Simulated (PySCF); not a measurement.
# diboron tetrafluoride (B₂F₄): NMR shifts at several levels of theory, part 2 of 2

PySCF 2.14.0. Atoms count from 0. Earlier steps stand in the parts before.

## Step 7: NMR shieldings: CAM-B3LYP/pcSseg-2

Job settings and geometry (Å):

```
{"job": {"kind": "nmr", "xc": "CAM-B3LYP", "basis": "pcSseg-2", "pop": false}, "charge": 0, "multiplicity": 1}
F     -0.698876    -1.502221     0.964731
B     -0.713983    -0.442346     0.180954
F     -1.885111    -0.082314    -0.305059
B      0.722786     0.431652    -0.193237
F      1.145622     1.428317     0.558995
F      1.451284     0.137649    -1.251313
```

With the program's defaults for keys left out, this is: GIAO CAM-B3LYP/pcSseg-2 NMR shielding, non-relativistic, gas phase.

The log of the run:

```text
coarse grid: 6520 points
cycle   1  E = -449.2517023003  dE =  7.512e-01  |g| = 9.633e-01  |ddm| = 1.620e+00
cycle   2  E = -449.1619547267  dE =  8.975e-02  |g| = 1.322e+00  |ddm| = 8.266e-01
cycle   3  E = -449.4033216032  dE = -2.414e-01  |g| = 3.414e-02  |ddm| = 4.304e-01
cycle   4  E = -449.4035859318  dE = -2.643e-04  |g| = 1.168e-02  |ddm| = 3.769e-02
cycle   5  E = -449.4036130502  dE = -2.712e-05  |g| = 8.910e-04  |ddm| = 8.683e-03
cycle   6  E = -449.4036134493  dE = -3.992e-07  |g| = 3.115e-04  |ddm| = 1.676e-03
final grid: 68832 points
cycle   7  E = -449.3907818008  dE = -1.292e-04  |g| = 4.218e-03  |ddm| = 3.159e-02
cycle   8  E = -449.3907814040  dE =  3.968e-07  |g| = 4.358e-03  |ddm| = 3.305e-03
cycle   9  E = -449.3907838754  dE = -2.471e-06  |g| = 5.379e-04  |ddm| = 1.472e-03
cycle  10  E = -449.3907839128  dE = -3.740e-08  |g| = 4.620e-05  |ddm| = 1.743e-04
cycle  11  E = -449.3907839131  dE = -3.562e-10  |g| = 2.537e-05  |ddm| = 3.363e-05
converged SCF energy = -449.3907839131

GIAO shielding tensors (ppm)
atom      isotropic    diamagn.    paramagn.     s11        s22        s33       span
  0 F      222.739     467.508    -244.769     17.257    288.385    362.573    345.316
  1 B       72.913     191.984    -119.071     53.003     79.022     86.714     33.711
  2 F      222.333     467.532    -245.199     16.471    288.053    362.474    346.003
  3 B       72.921     191.983    -119.063     53.041     79.003     86.719     33.679
  4 F      222.776     467.518    -244.742     17.296    288.507    362.524    345.228
  5 F      222.334     467.512    -245.178     16.452    287.968    362.581    346.129
```

Wall time 39 s (1 thread of Arm Neoverse V1, shared host); peak memory 0.93 GiB.

In short: δ F0 -36.5, B1 25.0 ppm (means over like atoms).

## Step 8: Shielding tensors: wB97X-D/pcSseg-2

Settings changed since step 7:

```diff
@@ -1,2 +1,2 @@
-{"job": {"kind": "nmr", "xc": "CAM-B3LYP", "basis": "pcSseg-2", "pop": false}, "charge": 0, "multiplicity": 1}
+{"job": {"kind": "nmr", "xc": "wB97X-D", "basis": "pcSseg-2", "pop": false}, "charge": 0, "multiplicity": 1}
 F     -0.698876    -1.502221     0.964731
```

Method: GIAO wB97X-D/pcSseg-2 NMR shielding, non-relativistic, gas phase.

The log of the run:

```text
coarse grid: 6520 points
cycle   1  E = -449.2158765893  dE =  7.660e-01  |g| = 9.766e-01  |ddm| = 1.616e+00
cycle   2  E = -449.1808680294  dE =  3.501e-02  |g| = 1.199e+00  |ddm| = 8.282e-01
cycle   3  E = -449.3768889166  dE = -1.960e-01  |g| = 3.872e-02  |ddm| = 3.947e-01
cycle   4  E = -449.3773074967  dE = -4.186e-04  |g| = 1.290e-02  |ddm| = 4.603e-02
cycle   5  E = -449.3773463455  dE = -3.885e-05  |g| = 1.319e-03  |ddm| = 1.128e-02
cycle   6  E = -449.3773473713  dE = -1.026e-06  |g| = 3.469e-04  |ddm| = 2.498e-03
final grid: 68832 points
cycle   7  E = -449.3720039830  dE = -1.953e-04  |g| = 1.017e-02  |ddm| = 4.222e-02
cycle   8  E = -449.3720023876  dE =  1.595e-06  |g| = 1.100e-02  |ddm| = 5.946e-03
cycle   9  E = -449.3720173436  dE = -1.496e-05  |g| = 4.709e-04  |ddm| = 3.240e-03
cycle  10  E = -449.3720173892  dE = -4.564e-08  |g| = 1.626e-04  |ddm| = 3.681e-04
cycle  11  E = -449.3720173944  dE = -5.200e-09  |g| = 4.491e-05  |ddm| = 1.226e-04
cycle  12  E = -449.3720173948  dE = -3.388e-10  |g| = 2.636e-05  |ddm| = 3.565e-05
converged SCF energy = -449.3720173948

GIAO shielding tensors (ppm)
atom      isotropic    diamagn.    paramagn.     s11        s22        s33       span
  0 F      229.083     465.660    -236.577     27.210    292.805    367.234    340.023
  1 B       76.313     193.256    -116.943     58.249     82.383     88.306     30.058
  2 F      228.700     465.682    -236.982     26.443    292.476    367.180    340.736
  3 B       76.314     193.250    -116.936     58.267     82.359     88.315     30.047
  4 F      229.111     465.674    -236.564     27.207    292.910    367.215    340.008
  5 F      228.685     465.665    -236.980     26.389    292.388    367.279    340.890
```

It took 39 s on 1 thread of Arm Neoverse V1, shared host; peak memory 0.92 GiB.

This run: δ F0 -42.5, B1 23.6 ppm (means over like atoms).

## Step 9: Shielding tensors: LC-wPBE/pcSseg-2

Settings changed since step 8:

```diff
@@ -1,2 +1,2 @@
-{"job": {"kind": "nmr", "xc": "wB97X-D", "basis": "pcSseg-2", "pop": false}, "charge": 0, "multiplicity": 1}
+{"job": {"kind": "nmr", "xc": "LC-wPBE", "basis": "pcSseg-2", "pop": false}, "charge": 0, "multiplicity": 1}
 F     -0.698876    -1.502221     0.964731
```

Method: GIAO LC-wPBE/pcSseg-2 NMR shielding, non-relativistic, gas phase.

The log of the run:

```text
coarse grid: 6520 points
cycle   1  E = -449.0726068536  dE =  8.001e-01  |g| = 9.827e-01  |ddm| = 1.594e+00
cycle   2  E = -449.0726885899  dE = -8.174e-05  |g| = 1.134e+00  |ddm| = 7.783e-01
cycle   3  E = -449.2421193338  dE = -1.694e-01  |g| = 5.077e-02  |ddm| = 3.509e-01
cycle   4  E = -449.2428248225  dE = -7.055e-04  |g| = 1.485e-02  |ddm| = 5.256e-02
cycle   5  E = -449.2428975357  dE = -7.271e-05  |g| = 1.887e-03  |ddm| = 1.625e-02
cycle   6  E = -449.2428997535  dE = -2.218e-06  |g| = 3.062e-04  |ddm| = 3.369e-03
final grid: 68832 points
cycle   7  E = -449.2408264957  dE = -2.153e-04  |g| = 7.334e-03  |ddm| = 4.338e-02
cycle   8  E = -449.2408269394  dE = -4.437e-07  |g| = 7.651e-03  |ddm| = 4.514e-03
cycle   9  E = -449.2408339810  dE = -7.042e-06  |g| = 2.640e-04  |ddm| = 2.189e-03
cycle  10  E = -449.2408339996  dE = -1.861e-08  |g| = 5.068e-05  |ddm| = 2.474e-04
cycle  11  E = -449.2408340002  dE = -5.691e-10  |g| = 3.738e-05  |ddm| = 6.007e-05
cycle  12  E = -449.2408340004  dE = -2.040e-10  |g| = 8.033e-06  |ddm| = 1.976e-05
converged SCF energy = -449.2408340004

GIAO shielding tensors (ppm)
atom      isotropic    diamagn.    paramagn.     s11        s22        s33       span
  0 F      227.055     466.795    -239.740     23.482    288.564    369.118    345.636
  1 B       73.752     193.190    -119.438     53.776     78.860     88.619     34.844
  2 F      226.657     466.814    -240.157     22.701    288.230    369.041    346.340
  3 B       73.760     193.189    -119.429     53.815     78.840     88.625     34.810
  4 F      227.105     466.800    -239.696     23.536    288.706    369.072    345.536
  5 F      226.670     466.792    -240.122     22.700    288.173    369.138    346.438
```

Run time: 36 s. Hardware: 1 thread of Arm Neoverse V1, shared host; peak memory 0.9 GiB.

This run: δ F0 -23.2, B1 25.2 ppm (means over like atoms).

## Step 10: Shielding tensors: PBE0/STO-3G

Settings changed since step 9:

```diff
@@ -1,2 +1,2 @@
-{"job": {"kind": "nmr", "xc": "LC-wPBE", "basis": "pcSseg-2", "pop": false}, "charge": 0, "multiplicity": 1}
+{"job": {"kind": "nmr", "xc": "PBE0", "basis": "STO-3G", "pop": true}, "charge": 0, "multiplicity": 1}
 F     -0.698876    -1.502221     0.964731
```

Level: GIAO PBE0/STO-3G NMR shielding, non-relativistic, gas phase.

The log of the run:

```text
coarse grid: 6520 points
cycle   1  E = -442.3758488910  dE =  7.555e-01  |g| = 6.862e-01  |ddm| = 3.213e+00
cycle   2  E = -442.2954695671  dE =  8.038e-02  |g| = 9.401e-01  |ddm| = 1.958e+00
cycle   3  E = -442.5528295103  dE = -2.574e-01  |g| = 1.853e-02  |ddm| = 1.041e+00
cycle   4  E = -442.5529392768  dE = -1.098e-04  |g| = 8.281e-04  |ddm| = 2.611e-02
cycle   5  E = -442.5529393930  dE = -1.162e-07  |g| = 7.455e-04  |ddm| = 2.345e-03
final grid: 68832 points
cycle   6  E = -442.5068395443  dE = -1.951e-06  |g| = 2.427e-03  |ddm| = 8.112e-03
cycle   7  E = -442.5068390389  dE =  5.054e-07  |g| = 2.772e-03  |ddm| = 6.323e-03
cycle   8  E = -442.5068414960  dE = -2.457e-06  |g| = 1.434e-04  |ddm| = 3.405e-03
cycle   9  E = -442.5068415025  dE = -6.561e-09  |g| = 3.891e-05  |ddm| = 2.373e-04
cycle  10  E = -442.5068415031  dE = -5.746e-10  |g| = 1.373e-06  |ddm| = 6.218e-05
converged SCF energy = -442.5068415031

GIAO shielding tensors (ppm)
atom      isotropic    diamagn.    paramagn.     s11        s22        s33       span
  0 F      257.918     453.431    -195.512     31.854    186.473    555.428    523.575
  1 B      104.571     204.776    -100.204     90.823     97.815    125.076     34.253
  2 F      257.603     453.450    -195.847     31.081    186.111    555.619    524.538
  3 B      104.588     204.777    -100.188     90.856     97.824    125.084     34.228
  4 F      257.981     453.437    -195.456     31.910    186.649    555.384    523.474
  5 F      257.641     453.434    -195.793     31.097    186.139    555.687    524.591
```

Wall time 1.6 s (1 thread of Arm Neoverse V1, shared host); peak memory 0.31 GiB.

This run: δ F0 46.6, B1 24.2 ppm (means over like atoms).

## Step 11: NMR shieldings: PBE0/6-31G

Settings changed since step 10:

```diff
@@ -1,2 +1,2 @@
-{"job": {"kind": "nmr", "xc": "PBE0", "basis": "STO-3G", "pop": true}, "charge": 0, "multiplicity": 1}
+{"job": {"kind": "nmr", "xc": "PBE0", "basis": "6-31G", "pop": true}, "charge": 0, "multiplicity": 1}
 F     -0.698876    -1.502221     0.964731
```

Method: GIAO PBE0/6-31G NMR shielding, non-relativistic, gas phase.

The log of the run:

```text
coarse grid: 6520 points
cycle   1  E = -448.5758716260  dE =  8.285e-01  |g| = 8.940e-01  |ddm| = 2.445e+00
cycle   2  E = -448.3912757158  dE =  1.846e-01  |g| = 1.411e+00  |ddm| = 1.494e+00
cycle   3  E = -448.7239909383  dE = -3.327e-01  |g| = 8.676e-03  |ddm| = 8.809e-01
cycle   4  E = -448.7240083912  dE = -1.745e-05  |g| = 1.832e-03  |ddm| = 1.170e-02
cycle   5  E = -448.7240093666  dE = -9.754e-07  |g| = 4.961e-04  |ddm| = 2.828e-03
final grid: 68832 points
cycle   6  E = -448.7317450493  dE = -1.361e-05  |g| = 1.190e-03  |ddm| = 1.188e-02
cycle   7  E = -448.7317451447  dE = -9.541e-08  |g| = 1.221e-03  |ddm| = 2.047e-03
cycle   8  E = -448.7317454035  dE = -2.588e-07  |g| = 3.594e-04  |ddm| = 1.014e-03
cycle   9  E = -448.7317454240  dE = -2.051e-08  |g| = 3.940e-05  |ddm| = 2.630e-04
cycle  10  E = -448.7317454241  dE = -1.410e-10  |g| = 3.511e-05  |ddm| = 4.867e-05
cycle  11  E = -448.7317454243  dE = -1.950e-10  |g| = 4.357e-07  |ddm| = 2.063e-05
converged SCF energy = -448.7317454243

GIAO shielding tensors (ppm)
atom      isotropic    diamagn.    paramagn.     s11        s22        s33       span
  0 F      209.008     471.370    -262.361    -15.394    266.397    376.021    391.415
  1 B       89.518     197.786    -108.268     69.296     93.983    105.274     35.978
  2 F      208.585     471.385    -262.801    -16.274    266.030    375.998    392.272
  3 B       89.527     197.797    -108.270     69.329     93.971    105.282     35.953
  4 F      209.039     471.392    -262.353    -15.366    266.531    375.953    391.319
  5 F      208.606     471.353    -262.747    -16.244    265.942    376.119    392.363
```

Run time: 2.9 s. Hardware: 1 thread of Arm Neoverse V1, shared host; peak memory 0.32 GiB.

In short: δ F0 -31.4, B1 23.6 ppm (means over like atoms).

## Step 12: Run by run: NMR shifts

Shifts (ppm), means over like atoms, with basis size and wall time:

```
               run     F0    B1  functions   time
     PBE0/pcSseg-2  -44.2  24.2        216   24 s
 mPW1PW91/pcSseg-2  -44.4  24.2        216   27 s
     WP04/pcSseg-2  -61.7  24.3        216   28 s
    B97-2/pcSseg-2  -50.5  23.1        216   29 s
BHandHLYP/pcSseg-2  -39.4  25.0        216   27 s
CAM-B3LYP/pcSseg-2  -36.5  25.0        216   39 s
  wB97X-D/pcSseg-2  -42.5  23.6        216   39 s
  LC-wPBE/pcSseg-2  -23.2  25.2        216   36 s
       PBE0/STO-3G   46.6  24.2         30  1.6 s
        PBE0/6-31G  -31.4  23.6         54  2.9 s
```

## Step 13: What came out

What follows sums up all 2 parts.

| quantity | value |
| --- | --- |
| ¹⁹F shifts against CFCl3 (PBE0/pcSseg-2, means over atoms taken as alike) | -44.2 ppm |
| ¹¹B shifts against BF3·OEt2 (PBE0/pcSseg-2, means over atoms taken as alike) | 24.2 ppm |
| range of the shift of F0 | -61.7 to 46.6 ppm |
| property runs in this session | 10, of which 0 failed and 1 gave unsound results |

In words: Single values in the summary come from the first run of each kind that ended normally (PBE0/pcSseg-2), which need not be the best level. At PBE0/pcSseg-2: The widest tensor belongs to F0, F2, F4, F5: span 348 ppm, with a paramagnetic part of -247 ppm. Across the 10 runs the shift of F0 (with its like atoms) moves most, between -61.7 (WP04/pcSseg-2) and 46.6 ppm (PBE0/STO-3G). A minimal basis is unusable for shieldings, so that end is no result. Most of that comes from the computed reference, not from the atom's own shielding.
